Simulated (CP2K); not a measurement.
# CsI (SMILES [I][Cs]): revPBE-D3(BJ)/TZV2P-MOLOPT-PBE-GTH (core potential)

What is the energy change on altering one bond length of CsI at revPBE-D3(BJ)/TZV2P-MOLOPT-PBE-GTH (core potential)? 

The results are computed with CP2K 2026.2.

1 further run of the same task is left out (set aside as unsound or not needed).

### 1 The molecule

The species is CsI (2 atoms), meant as a singlet with charge 0. As SMILES, `[I][Cs]`. The bond length is the measured one.

Bond lengths: I1–Cs2 3.315 Å.

### 2 The energy at revPBE-D3(BJ)/TZV2P-MOLOPT-PBE-GTH (core potential)

The input, qs.inp:

```
&GLOBAL
  PROJECT qs
  RUN_TYPE ENERGY
  PRINT_LEVEL MEDIUM
&END GLOBAL

&FORCE_EVAL
  METHOD QUICKSTEP
  &DFT
    BASIS_SET_FILE_NAME BASIS_MOLOPT_UZH
    POTENTIAL_FILE_NAME POTENTIAL_UZH
    ! Quickstep
    &QS
      METHOD GPW
      EPS_DEFAULT 1.0E-10
    &END QS
    ! real-space grids
    &MGRID
      CUTOFF 400
      REL_CUTOFF 50
      NGRIDS 4
    &END MGRID
    &POISSON
      PERIODIC NONE
      POISSON_SOLVER MULTIPOLE
    &END POISSON
    ! self-consistent field
    &SCF
      SCF_GUESS ATOMIC
      EPS_SCF 1.0E-06
      MAX_SCF 50
      &OT
        MINIMIZER DIIS
        PRECONDITIONER FULL_ALL
      &END OT
      &OUTER_SCF
        EPS_SCF 1.0E-06
        MAX_SCF 8
      &END OUTER_SCF
    &END SCF
    ! exchange and correlation
    &XC
      &XC_FUNCTIONAL
        &PBE
          PARAMETRIZATION REVPBE
        &END PBE
      &END XC_FUNCTIONAL
      &VDW_POTENTIAL
        POTENTIAL_TYPE PAIR_POTENTIAL
        &PAIR_POTENTIAL
          TYPE DFTD3(BJ)
          PARAMETER_FILE_NAME dftd3.dat
          REFERENCE_FUNCTIONAL revPBE
          R_CUTOFF 15
        &END PAIR_POTENTIAL
      &END VDW_POTENTIAL
    &END XC
    ! extra output
    &PRINT
      &MOMENTS
        PERIODIC F
        REFERENCE COM
        MAX_MOMENT 1
      &END MOMENTS
      &MO_CUBES
        NLUMO 5
        NHOMO -1
        WRITE_CUBE F
      &END MO_CUBES
      &HIRSHFELD OFF
      &END HIRSHFELD
    &END PRINT
  &END DFT
  &SUBSYS
    ! box in angstrom
    &CELL
      ABC 9.4 9.4 12.7
      PERIODIC NONE
    &END CELL
    &COORD
      UNIT bohr
      I      0.0000000     0.0000000     0.0000000
      Cs     0.0000000     0.0000000     6.2648049
    &END COORD
    &TOPOLOGY
      &CENTER_COORDINATES
      &END CENTER_COORDINATES
    &END TOPOLOGY
    &KIND I
      BASIS_SET TZV2P-MOLOPT-PBE-GTH-q7
      POTENTIAL GTH-PBE-q7
    &END KIND
    &KIND Cs
      BASIS_SET TZV2P-MOLOPT-PBE-GTH-q9
      POTENTIAL GTH-PBE-q9
    &END KIND
  &END SUBSYS
&END FORCE_EVAL
```

Run with:

```sh
OMP_NUM_THREADS=1 cp2k.psmp qs.inp > qs.out
```

What it wrote:

```text
CP2K| version string:                                       CP2K version 2026.2
 CP2K| Input file name                                                    qs.inp

 GLOBAL| Basis set file name                                    BASIS_MOLOPT_UZH
 GLOBAL| Potential file name                                       POTENTIAL_UZH
 GLOBAL| Coordinate file name                                      __STD_INPUT__
 GLOBAL| Method name                                                        CP2K
 GLOBAL| Project name                                                         qs
 GLOBAL| Run type                                                         ENERGY
 GLOBAL| FFT library                                                       FFTW3
 GLOBAL| Diagonalization library                                       ScaLAPACK
 GLOBAL| Global print level                                               MEDIUM
 GLOBAL| Total number of message passing processes                             1
 GLOBAL| Number of threads for this process                                    1
 GLOBAL| CPU model name                                                  UNKNOWN

 CELL| Volume [angstrom^3]:                                          1122.172000
 CELL| Vector a [angstrom]:       9.400     0.000     0.000   |a| =     9.400000
 CELL| Vector b [angstrom]:       0.000     9.400     0.000   |b| =     9.400000
 CELL| Vector c [angstrom]:       0.000     0.000    12.700   |c| =    12.700000
 CELL| Angle (b,c), alpha [degree]:                                    90.000000
 CELL| Angle (a,c), beta  [degree]:                                    90.000000
 CELL| Angle (a,b), gamma [degree]:                                    90.000000
 CELL| Numerically orthorhombic:                                             YES
 CELL| Periodicity                                                          NONE

 GENERATE|  Preliminary Number of Bonds generated:                             0
 GENERATE|  Achieved consistency in connectivity generation.

 PW_GRID| Information for grid number                                          1
 PW_GRID| Cutoff [a.u.]                                                     19.7
 PW_GRID| spherical cutoff:                                                   NO
 PW_GRID|   Bounds   1              0      49                Points:          50
 PW_GRID|   Bounds   2              0      49                Points:          50
 PW_GRID|   Bounds   3              0      49                Points:          50
 PW_GRID| Volume element (a.u.^3)  0.6058E-01     Volume (a.u.^3)      7572.7921
 PW_GRID| Grid span                                                    HALFSPACE

 DFT| Spin restricted Kohn-Sham (RKS) calculation                            RKS
 DFT| Multiplicity                                                             1
 DFT| Number of spin states                                                    1
 DFT| Charge                                                                   0
 DFT| Self-interaction correction (SIC)                                       NO
 DFT| Cutoffs: density                                              1.000000E-10
 DFT|          gradient                                             1.000000E-10
 DFT|          tau                                                  1.000000E-10
 DFT|          cutoff_smoothing_range                               0.000000E+00
 DFT| XC density smoothing                                                  NONE
 DFT| XC derivatives                                                          PW

 FUNCTIONAL| PBE:

 vdW POTENTIAL|                                                   Pair Potential
 vdW POTENTIAL|          DFT-D3 (Version 3.1)
 vdW POTENTIAL|          Potential Form: S. Grimme et al, JCP 132: 154104 (2010)
 vdW POTENTIAL|          BJ Damping: S. Grimme et al, JCC 32: 1456 (2011)
 vdW POTENTIAL|          Cutoff Radius [Bohr]:                             28.35
 vdW POTENTIAL|          s6 Scaling Factor:                               1.0000
 vdW POTENTIAL|          a1 Damping Factor:                               0.5238
 vdW POTENTIAL|          s8 Scaling Factor:                               2.3550
 vdW POTENTIAL|          a2 Damping Factor:                               3.5016
 vdW POTENTIAL|          Cutoff for CN calculation:                   0.1000E-05

 QS| Method:                                                                 GPW
 QS| Density plane wave grid type                        NON-SPHERICAL FULLSPACE
 QS| Number of grid levels:                                                    4
 QS| Density cutoff [a.u.]:                                                200.0
 QS| Multi grid cutoff [a.u.]: 1) grid level                               200.0
 QS|                           2) grid level                                66.7
 QS|                           3) grid level                                22.2
 QS|                           4) grid level                                 7.4
 QS| Grid level progression factor:                                          3.0
 QS| Relative density cutoff [a.u.]:                                        25.0
 QS| Interaction thresholds: eps_pgf_orb:                                1.0E-05
 QS|                         eps_filter_matrix:                          0.0E+00
 QS|                         eps_core_charge:                            1.0E-12
 QS|                         eps_rho_gspace:                             1.0E-10
 QS|                         eps_rho_rspace:                             1.0E-10
 QS|                         eps_gvg_rspace:                             1.0E-05
 QS|                         eps_ppl:                                    1.0E-02
[... 130 lines left out ...]
  Step     Update method      Time    Convergence         Total energy    Change
[... 1 line left out ...]
  Decoupling Energy:                                               0.0017422895
     1 OT DIIS     0.15E+00    1.6     0.14482521       -31.1561901817 -3.12E+01
  Decoupling Energy:                                               0.0001235411
     2 OT DIIS     0.15E+00    1.6     0.10799039       -31.5055986108 -3.49E-01
  Decoupling Energy:                                               0.0015255906
     3 OT DIIS     0.15E+00    1.6     0.04565160       -31.6344964403 -1.29E-01
  Decoupling Energy:                                               0.0011258378
     4 OT DIIS     0.15E+00    1.6     0.01411684       -31.6793811156 -4.49E-02
  Decoupling Energy:                                               0.0009504273
     5 OT DIIS     0.15E+00    1.6     0.00642823       -31.6855537162 -6.17E-03
  Decoupling Energy:                                               0.0009895109
     6 OT DIIS     0.15E+00    1.6     0.00275835       -31.6864936919 -9.40E-04
  Decoupling Energy:                                               0.0009979490
     7 OT DIIS     0.15E+00    1.6     0.00097325       -31.6867829341 -2.89E-04
  Decoupling Energy:                                               0.0010131207
     8 OT DIIS     0.15E+00    1.6     0.00066008       -31.6868231854 -4.03E-05
  Decoupling Energy:                                               0.0009961171
     9 OT DIIS     0.15E+00    1.6     0.00046845       -31.6868323277 -9.14E-06
  Decoupling Energy:                                               0.0010026710
    10 OT DIIS     0.15E+00    1.6     0.00008048       -31.6868356917 -3.36E-06
  Decoupling Energy:                                               0.0010039795
    11 OT DIIS     0.15E+00    1.6     0.00002623       -31.6868358342 -1.42E-07
  Decoupling Energy:                                               0.0010038313
    12 OT DIIS     0.15E+00    1.6     0.00000792       -31.6868358524 -1.82E-08
  Decoupling Energy:                                               0.0010038886
    13 OT DIIS     0.15E+00    1.6     0.00000212       -31.6868358547 -2.27E-09
  Decoupling Energy:                                               0.0010038814
    14 OT DIIS     0.15E+00    1.6     0.00000052       -31.6868358549 -1.60E-10

  *** SCF run converged in    14 steps ***

  Electronic density on regular grids:        -16.0000000002       -0.0000000002
  Core density on regular grids:               15.9999999971       -0.0000000029
  Total charge density on r-space grids:       -0.0000000031
  Total charge density g-space grids:          -0.0000000031

  Overlap energy of the core charge distribution:               0.00000000000001
  Self energy of the core charge distribution:                -67.04116533554974
  Core Hamiltonian energy:                                     13.16290313959521
  Hartree energy:                                              27.71057671686106
  Exchange-correlation energy:                                 -5.51752148301097
  Dispersion energy:                                           -0.00162889274885

  Total energy:                                               -31.68683585485329

  outer SCF iter =    1 RMS gradient =   0.52E-06 energy =        -31.6868358549
  outer SCF loop converged in   1 iterations or   14 steps

 !-----------------------------------------------------------------------------!
                     Mulliken Population Analysis

 #  Atom  Element  Kind  Atomic population                           Net charge
       1     I        1          7.681469                             -0.681469
       2     Cs       2          8.318531                              0.681469
 # Total charge                             16.000000                  0.000000

 !-----------------------------------------------------------------------------!

 ELECTRIC/MAGNETIC MOMENTS
  Reference Point [Bohr]              8.88171282      8.88171282     12.07211188
  Charges
    Electronic=    -16.00000000    Core=    16.00000000    Total=     0.00000000
  Dipoles are based on the traditional operator.
  Dipole moment [Debye]
    X=  0.1349130E-06 Y= -0.8628507E-05 Z=  0.1089952E+02  Total=     10.8995235

  Eigenvalues of the occupied subspace spin            1
 ---------------------------------------------
      -0.98148175     -0.52603296     -0.49980767     -0.49980763
      -0.48285074     -0.16225705     -0.15447417     -0.15447412
 Fermi Energy [eV] :   -4.203455

  Using OT eigensolver for additional unoccupied orbitals spin            1
  Lowest Eigenvalues of the unoccupied subspace spin            1
 -----------------------------------------------------
 WARNING : did not converge in ot_eigensolver
 number of iterations          299  exceeded maximum
 current gradient / target gradient   1.9805540995156826E-004  /    1.0000000000000001E-005
      -0.05752540     -0.00804906     -0.00804828     -0.00336569
      -0.00234852

 HOMO - LUMO gap [eV] :    2.638109

 ENERGY| Total FORCE_EVAL ( QS ) energy [hartree]            -31.686835854853285

 MEMORY| Estimated peak process memory [MiB]                                 923

 -------------------------------------------------------------------------------
 ----                             MULTIGRID INFO                            ----
 -------------------------------------------------------------------------------
 count for grid        1:           3247          cutoff [a.u.]          200.00
 count for grid        2:          17285          cutoff [a.u.]           66.67
 count for grid        3:           7902          cutoff [a.u.]           22.22
 count for grid        4:           4402          cutoff [a.u.]            7.41
 total gridlevel count  :          32836

 -------------------------------------------------------------------------------
 -                                                                             -
 -                                T I M I N G                                  -
 -                                                                             -
 -------------------------------------------------------------------------------
 SUBROUTINE                       CALLS  ASD         SELF TIME        TOTAL TIME
                                MAXIMUM       AVERAGE  MAXIMUM  AVERAGE  MAXIMUM
 CP2K                                 1  1.0    0.101    0.101   25.030   25.030
 qs_energies                          1  2.0    0.000    0.000   24.385   24.385
 scf_env_do_scf                       1  3.0    0.000    0.000   22.794   22.794
 scf_env_do_scf_inner_loop           14  4.0    0.001    0.001   21.248   21.248
 qs_ks_update_qs_env                 15  5.0    0.000    0.000   19.970   19.970
 rebuild_ks_matrix                   14  6.0    0.000    0.000   19.969   19.969
 qs_ks_build_kohn_sham_matrix        14  7.0    0.002    0.002   19.969   19.969
 qs_vxc_create                       14  8.0    0.000    0.000   16.586   16.586
 xc_vxc_pw_create                    14  9.0    0.150    0.150   16.586   16.586
 fft_wrap_pw1pw2                    244 10.3    0.004    0.004   12.652   12.652
 fft_wrap_pw1pw2_200                157 11.8    1.192    1.192   12.203   12.203
 xc_rho_set_and_dset_create          14 10.0    0.111    0.111   11.076   11.076
 xc_functional_eval                  14 11.0    0.000    0.000    8.106    8.106
 pbe_lda_eval                        14 12.0    8.106    8.106    8.106    8.106
 xc_pw_derive                        84 11.0    0.001    0.001    7.144    7.144
 -------------------------------------------------------------------------------

 -------------------------------------------------------------------------------
```

Wall time 26 s (1 thread of Arm Neoverse V1, shared host); peak memory 0.93 GiB.

(Part 1 of 2 ends here.)
